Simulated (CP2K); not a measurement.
# A CP2K job on SiH2SOF (SMILES O[SiH](F)[S])

Aim: energy and gradient of SiH2SOF.

The calculation is run with CP2K 2026.2.

5 further runs of the same task are left out: 4 that didn't finish, 1 set aside as unsound or not needed.

### 1 The molecule

SiH2SOF has 6 atoms, charge 0, and is taken as a doublet. SMILES: `O[SiH](F)[S]`. The coordinates come from a PBE0-D4/def2-TZVP relaxation. This is one conformer, not always the lowest.

Bond lengths: O1–Si2 1.625 Å, Si2–F3 1.592 Å, Si2–S4 2.123 Å, O1–H5 0.960 Å, Si2–H6 1.470 Å. Angles: O1–Si2–F3 112.7°, O1–Si2–S4 109.7°, F3–Si2–S4 105.0°, O1–Si2–H6 106.2°, F3–Si2–H6 107.9°, S4–Si2–H6 115.5°, Si2–O1–H5 118.3°.

### 2 The input as written

Input file molecule.xyz:

```xyz
6

O     -0.201900     0.411200    -1.237800
Si    -0.177400     0.029600     0.341700
F      0.803100     0.959700     1.183300
S      0.582400    -1.937100     0.591900
H      0.579700     0.224600    -1.762500
H     -1.543700     0.248100     0.837300
```

Input file molecule.inp:

```
&GLOBAL
   PROJECT molecule
   RUN_TYPE ENERGY_FORCE
   PRINT_LEVEL MEDIUM
&END GLOBAL

&FORCE_EVAL
   METHOD Quickstep
   &DFT
      MULTIPLICITY 2
      UNRESTRICTED_KOHN_SHAM T
      &QUICKSTEP
         METHOD PM6
         EPS_DEFAULT 1.0E-10
         &SE
            &COULOMB
               CUTOFF [angstrom] 50
               RC_RANGE [angstrom] 0
            &END COULOMB
            &EXCHANGE
               CUTOFF [angstrom] 50
               RC_RANGE [angstrom] 0
            &END EXCHANGE
         &END SE
      &END QS
      &POISSON
         PERIODIC NONE
         POISSON_SOLVER ANALYTIC
      &END POISSON
      &SCF
         SCF_GUESS ATOMIC
         EPS_SCF 1.0E-06
         MAX_SCF 100
         ADDED_MOS 8
         &DIAGONALIZATION
            ALGORITHM STANDARD
         &END DIAGONALIZATION
         &MIXING
            METHOD DIRECT_P_MIXING
            ALPHA 0.4
         &END MIXING
      &END SCF
      &PRINT
         &MOMENTS
            PERIODIC F
            REFERENCE COM
            MAX_MOMENT 1
         &END MOMENTS
         &MO ON
            ENERGIES T
            OCCUPATION_NUMBERS T
            NDIGITS 6
            &EACH
               QS_SCF 0
            &END EACH
            ADD_LAST NUMERIC
         &END MO
         &HIRSHFELD OFF
         &END HIRSHFELD
      &END PRINT
   &END DFT
   &SUBSYS
      &CELL
         ABC 18.3 18.9 18.9
         PERIODIC NONE
      &END CELL
      &TOPOLOGY
         COORD_FILE_NAME molecule.xyz
         COORD_FILE_FORMAT XYZ
         &CENTER_COORDINATES
         &END CENTER_COORDINATES
      &END TOPOLOGY
   &END SUBSYS
   &PRINT
      &FORCES ON
      &END FORCES
   &END PRINT
&END FORCE_EVAL
```

Run with:

```bash
OMP_NUM_THREADS=1 cp2k.psmp -i molecule.inp > molecule.out 2>&1
```

The log of the run:

```text
Possible matches for unknown subsection

 QUICKSTEP

   keyword UKS in section %__ROOT__%FORCE_EVAL%DFT score:  104
   keyword MULTIP in section %__ROOT__%FORCE_EVAL%DFT score:  104
   keyword ROKS in section %__ROOT__%FORCE_EVAL%DFT score:  103
   enum MULLIKEN in section %__ROOT__%FORCE_EVAL%DFT for keyword PLUS_U_METHOD score:  103
   keyword SUBCELLS in section %__ROOT__%FORCE_EVAL%DFT score:  103

 *******************************************************************************
 *   ___                                                                       *
 *  /   \                                                                      *
 * [ABORT]                                                                     *
 *  \___/               unknown subsection QUICKSTEP of section DFT            *
 *    |                                                                        *
 *  O/|                                                                        *
 * /| |                                                                        *
 * / \                                               input/input_parsing.F:192 *
 *******************************************************************************

 ===== Routine Calling Stack =====

            4 section_vals_parse
            3 section_vals_parse
            2 section_vals_parse
            1 read_input

Program received signal SIGABRT: Process abort signal.
```

Run time: 0.46 s. Hardware: 1 thread of Arm Neoverse N1, shared host; peak memory 0.13 GiB.

### 3 Reading the log

The program refused the input.

The telling line is `\___/               unknown subsection QUICKSTEP of section DFT`. What is wrong: unknown section.
